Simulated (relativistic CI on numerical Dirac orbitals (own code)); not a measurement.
# Kr IV (Kr³⁺): levels and lines, part 2 of 2

What are the lowest levels and the strongest lines of Kr³⁺? One CI run answers it; further runs change one setting each. Configuration energies are shifted onto measured levels.

Calculated with an in-house relativistic CI code, version 4; Dirac-Coulomb-Breit CI, KLI orbitals optimised for each configuration. The steps go on from the part before.

**4. Slater integrals scaled by 0.75**

Settings, as recorded:

```ini
atom Kr  Z=36  charge=3  electrons=33
nucleus A=84  rms_radius_fm=4.1884
hamiltonian dirac-coulomb  breit=on  qed=on  c_scale=1
orbitals kli  potential=per-configuration
slater_scale 0.75
correlation fit
mixing on
configurations
  [Ar] 3d10 4s2 4p3
  [Ar] 3d10 4s 4p4
  [Ar] 3d10 4s2 4p2 4d
  [Ar] 3d10 4s2 4p2 5s
  [Ar] 3d10 4s2 4p2 5p
  [Ar] 3d10 4s2 4p2 5d
  [Ar] 3d10 4s2 4p2 6s
  [Ar] 3d10 4p5
  [Ar] 3d10 4s2 4p 4d2
  [Ar] 3d10 4s2 4p2 4f
  [Ar] 3d10 4s 4p3 4d
  [Ar] 3d10 4s 4p3 4f
  [Ar] 3d10 4s2 4p 4f2
  [Ar] 3d10 4p3 4d2
  [Ar] 3d10 4s2 4p2 6p
  [Ar] 3d10 4s2 4p2 5f
  [Ar] 3d10 4s2 4p2 6d
  [Ar] 3d10 4s2 4p2 5g
  [Ar] 3d10 4s 4p3 5s
  [Ar] 3d10 4s2 4p2 6f
  [Ar] 3d10 4p4 4d
  [Ar] 3d10 4s2 4p 4d 4f
  [Ar] 3d10 4s 4p2 4d2
  [Ar] 3d10 4s 4p3 5p
  [Ar] 3d10 4s2 4p 4d 5s
  [Ar] 3d10 4s 4p2 5s 5p
  [Ar] 3d10 4s 4p3 5d
  [Ar] 3d10 4p3 4f2
  [Ar] 3d10 4s 4p3 6s
  [Ar] 3d10 4s2 4p 5s2
end
```

Results of the run:

```text
{
  "status": "converged",
  "levels [i, E_cm, J2, conf, term, w_term, w_jj]": [
    [0, 0, 3, "4s2 4p3", "4S*", 0.9505, 0.4821],
    [1, 14940.734, 3, "4s2 4p3", "2D*", 0.8542, 0.4809],
    [2, 16754.496, 5, "4s2 4p3", "2D*", 0.9784, 0.9784],
    [3, 26989.619, 1, "4s2 4p3", "2P*", 0.9737, 0.9737],
    [4, 29554.352, 3, "4s2 4p3", "2P*", 0.8324, 0.8004],
    [5, 118866.46, 5, "4s 4p4", "4P", 0.8959, 0.6937],
    [6, 122454.21, 3, "4s 4p4", "4P", 0.8998, 0.7654],
    [7, 124047.64, 1, "4s 4p4", "4P", 0.891, 0.3159],
    [8, 144665.33, 3, "4s 4p4", "2D", 0.7865, 0.4784],
    [9, 145506.41, 5, "4s 4p4", "2D", 0.7929, 0.6237],
    [10, 163533.27, 3, "4s2 4p2 4d", "2P", 0.5121, 0.2856],
    [11, 164015.27, 1, "4s 4p4", "2S", 0.4689, 0.4603],
    [12, 169846.91, 1, "4s 4p4", "2S", 0.3379, 0.379],
    [13, 174732.52, 3, "4s2 4p2 4d", "4F", 0.9102, 0.4814],
    [14, 176046.79, 5, "4s2 4p2 4d", "4F", 0.857, 0.5063],
    [15, 178173.21, 7, "4s2 4p2 4d", "4F", 0.8658, 0.7517],
    "... 384 more rows left out ..."
  ],
  "n_levels_all": 1521,
  "total_energy [Ha]": -2785.7620958,
  "configurations [conf, odd, states, E_av_cm, breit_Ha, qed_Ha, corr_Ha]": [
    ["4s2 4p3", 1, 20, 25120.9, 1.424, 0.9562, -1.881],
    ["4s 4p4", 0, 30, 160336, 1.424, 0.9552, -1.898],
    ["4s2 4p2 4d", 0, 150, 203662, 1.423, 0.9563, -1.875],
    ["4s2 4p2 5s", 0, 30, 216187, 1.423, 0.9566, -1.889],
    ["4s2 4p2 5p", 1, 90, 253087, 1.423, 0.9563, -1.886],
    ["4s2 4p2 5d", 0, 150, 304097, 1.423, 0.9563, -1.885],
    ["4s2 4p2 6s", 0, 30, 309087, 1.423, 0.9565, -1.879],
    ["4p5", 1, 6, 321962, 1.424, 0.9542, -1.907],
    ["4s2 4p 4d2", 1, 270, 387856, 1.422, 0.9563, -1.893],
    ["4s2 4p2 4f", 1, 210, 309985, 1.423, 0.9564, -1.864],
    ["4s 4p3 4d", 1, 400, 335224, 1.423, 0.9553, -1.874],
    ["4s 4p3 4f", 0, 560, 445427, 1.423, 0.9553, -1.862],
    ["4s2 4p 4f2", 1, 546, 624265, 1.422, 0.9565, -1.871],
    ["4p3 4d2", 1, 900, 660015, 1.422, 0.9542, -1.893],
    "... 16 more rows left out ..."
  ],
  "empirical_shift [conf, shift_cm, paired_levels]": [
    ["4s2 4p3", 0, 5],
    ["4s 4p4", -4061, 5],
    ["4s2 4p2 4d", -927.43, 16],
    ["4s2 4p2 5s", -6549.1, 5],
    ["4s2 4p2 5p", -6488.9, 12],
    ["4s2 4p2 5d", -6772.3, 4],
    ["4s2 4p2 6s", -6171.3, 1],
    ["4p5", -6488.9, 0],
    ["4s2 4p 4d2", -6330.1, 0],
    ["4s2 4p2 4f", -6330.1, 0],
    ["4s 4p3 4d", -927.43, 0],
    ["4s 4p3 4f", -6330.1, 0],
    ["4s2 4p 4f2", -6330.1, 0],
    ["4p3 4d2", -6330.1, 0],
    "... 16 more rows left out ..."
  ]
}
```

Wall time 4.4 s (1 thread of Intel Xeon 6975P-C (Granite Rapids), shared host).

Shifts of the excitation energies against the main run, counted from its lowest level (cm⁻¹): (levels that can't be paired are left out)

| level | main run | shift |
| --- | --- | --- |
| 4p3 2D°3/2 | 16929.7 | -1988.9 |
| 4p3 2D°5/2 | 18625.8 | -1871.3 |
| 4p3 2P°1/2 | 30006 | -3016.5 |
| 4p3 2P°3/2 | 32344 | -2789.8 |
| 4s 4p4 4P5/2 | 118829 | +37.3 |
| 4s 4p4 4P3/2 | 122359 | +95.2 |
| 4s 4p4 4P1/2 | 123981 | +66.2 |
| 4s 4p4 2D3/2 | 146380 | -1714.7 |
| 4s 4p4 2D5/2 | 147231 | -1724.8 |
| 4p2 4d 2P3/2 | 163869 | -335.9 |

**5. Slater integrals scaled by 1**

Changes to the settings of step 4:

```diff
@@ -4,3 +4,3 @@
 orbitals kli  potential=per-configuration
-slater_scale 0.75
+slater_scale 1
 correlation fit
```

Results of the run:

```text
{
  "status": "converged",
  "levels [i, E_cm, J2, conf, term, w_term, w_jj]": [
    [0, 0, 3, "4s2 4p3", "4S*", 0.9519, 0.5017],
    [1, 19844.381, 3, "4s2 4p3", "2D*", 0.8745, 0.4516],
    [2, 21394.138, 5, "4s2 4p3", "2D*", 0.9641, 0.9641],
    [3, 34301.747, 1, "4s2 4p3", "2P*", 0.9534, 0.9534],
    [4, 36353.709, 3, "4s2 4p3", "2P*", 0.8517, 0.7434],
    [5, 117028.77, 5, "4s 4p4", "4P", 0.8555, 0.6454],
    [6, 120487.9, 3, "4s 4p4", "4P", 0.8562, 0.7354],
    [7, 122138.34, 1, "4s 4p4", "4P", 0.8503, 0.3186],
    [8, 147507.55, 3, "4s 4p4", "2D", 0.7015, 0.4265],
    [9, 148367.96, 5, "4s 4p4", "2D", 0.7108, 0.547],
    [10, 164221.33, 3, "4s2 4p2 4d", "2P", 0.6681, 0.2454],
    [11, 167372.15, 1, "4s2 4p2 4d", "2P", 0.6132, 0.2833],
    "... 388 more rows left out ..."
  ],
  "n_levels_all": 1521,
  "total_energy [Ha]": -2785.8107763,
  "configurations [conf, odd, states, E_av_cm, breit_Ha, qed_Ha, corr_Ha]": [
    ["4s2 4p3", 1, 20, 35804.9, 1.424, 0.9562, -1.881],
    ["4s 4p4", 0, 30, 175285, 1.424, 0.9552, -1.878],
    ["4s2 4p2 4d", 0, 150, 211877, 1.423, 0.9563, -1.886],
    ["4s2 4p2 5s", 0, 30, 218695, 1.423, 0.9566, -1.926],
    ["4s2 4p2 5p", 1, 90, 254888, 1.423, 0.9563, -1.927],
    ["4s2 4p2 5d", 0, 150, 306542, 1.423, 0.9563, -1.923],
    ["4s2 4p2 6s", 0, 30, 310956, 1.423, 0.9565, -1.919],
    ["4p5", 1, 6, 324148, 1.424, 0.9542, -1.945],
    ["4s2 4p 4d2", 1, 270, 390014, 1.422, 0.9563, -1.932],
    ["4s2 4p2 4f", 1, 210, 312142, 1.423, 0.9564, -1.903],
    ["4s 4p3 4d", 1, 400, 343439, 1.423, 0.9553, -1.885],
    ["4s 4p3 4f", 0, 560, 447584, 1.423, 0.9553, -1.901],
    ["4s2 4p 4f2", 1, 546, 626423, 1.422, 0.9565, -1.91],
    ["4p3 4d2", 1, 900, 662173, 1.422, 0.9542, -1.932],
    "... 16 more rows left out ..."
  ],
  "empirical_shift [conf, shift_cm, paired_levels]": [
    ["4s2 4p3", 0, 5],
    ["4s 4p4", 203.97, 6],
    ["4s2 4p2 4d", -3396.3, 14],
    ["4s2 4p2 5s", -14726, 4],
    ["4s2 4p2 5p", -15371, 14],
    ["4s2 4p2 5d", -15012, 6],
    ["4s2 4p2 6s", -14987, 1],
    ["4p5", -14987, 0],
    ["4s2 4p 4d2", -14857, 0],
    ["4s2 4p2 4f", -14857, 0],
    ["4s 4p3 4d", -3396.3, 0],
    ["4s 4p3 4f", -14857, 0],
    ["4s2 4p 4f2", -14857, 0],
    ["4p3 4d2", -14857, 0],
    "... 16 more rows left out ..."
  ]
}
```

It took 5.3 s on 1 thread of Intel Xeon 6975P-C (Granite Rapids), shared host.

Shifts of the excitation energies against the main run, counted from its lowest level (cm⁻¹):

| level | main run | shift |
| --- | --- | --- |
| 4p3 2D°3/2 | 16929.7 | +2914.7 |
| 4p3 2D°5/2 | 18625.8 | +2768.3 |
| 4p3 2P°1/2 | 30006 | +4295.6 |
| 4p3 2P°3/2 | 32344 | +4009.6 |
| 4s 4p4 4P5/2 | 118829 | -1800.4 |
| 4s 4p4 4P3/2 | 122359 | -1871.1 |
| 4s 4p4 4P1/2 | 123981 | -1843.1 |
| 4s 4p4 2D3/2 | 146380 | +1127.5 |
| 4s 4p4 2D5/2 | 147231 | +1136.8 |
| 4p2 4d 2P3/2 | 163869 | +352.2 |
| 4p2 4d 2P1/2 + 4s 4p4 2P | 166257 | +1115.0 |
| 4s 4p4 2S1/2 | 172542 | +4573.5 |

**6. What each setting moved**

What follows sums up all 2 parts.

| run | time | mean size of shift, levels followed (cm⁻¹) | lowest level | mean error to measured (cm⁻¹) |
| --- | --- | --- | --- | --- |
| main run | 3.4 s | 0 | 4p3 4S°3/2 | 404 |
| Slater integrals scaled by 0.75 | 4.4 s | 1364 | 4p3 4S°3/2 | - |
| Slater integrals scaled by 1 | 5.3 s | 2317 | 4p3 4S°3/2 | - |

**7. Outcome**

| quantity | value |
| --- | --- |
| lowest level | 4p3 4S°3/2 |
| first excitation | 4p3 2D°3/2, 16929.7 cm⁻¹ |
| lowest level of the other parity | 4s 4p4 4P5/2, 118829 cm⁻¹ |
| levels in the model | 1521 |
| fastest E1 line (by rate) to the lowest level among the lowest 400 of 1521 levels | 49.62 nm, from 4p2 4d 4P5/2 |
| mean error of paired levels | 404 cm⁻¹ over 53 |

**Reading.** 4p3 4S°3/2 comes out lowest; its LS label holds 95 % and its jj label 49 %; over the low levels the means are 84 and 57 %, so LS coupling describes them better. The largest mover is «Slater integrals scaled by 1» (2317 cm⁻¹ on average). The configurations are shifted onto measured levels, so the match to them is no test; configurations with no paired level borrow a shift and can be far off. Lifetimes count radiative decay inside the model alone.
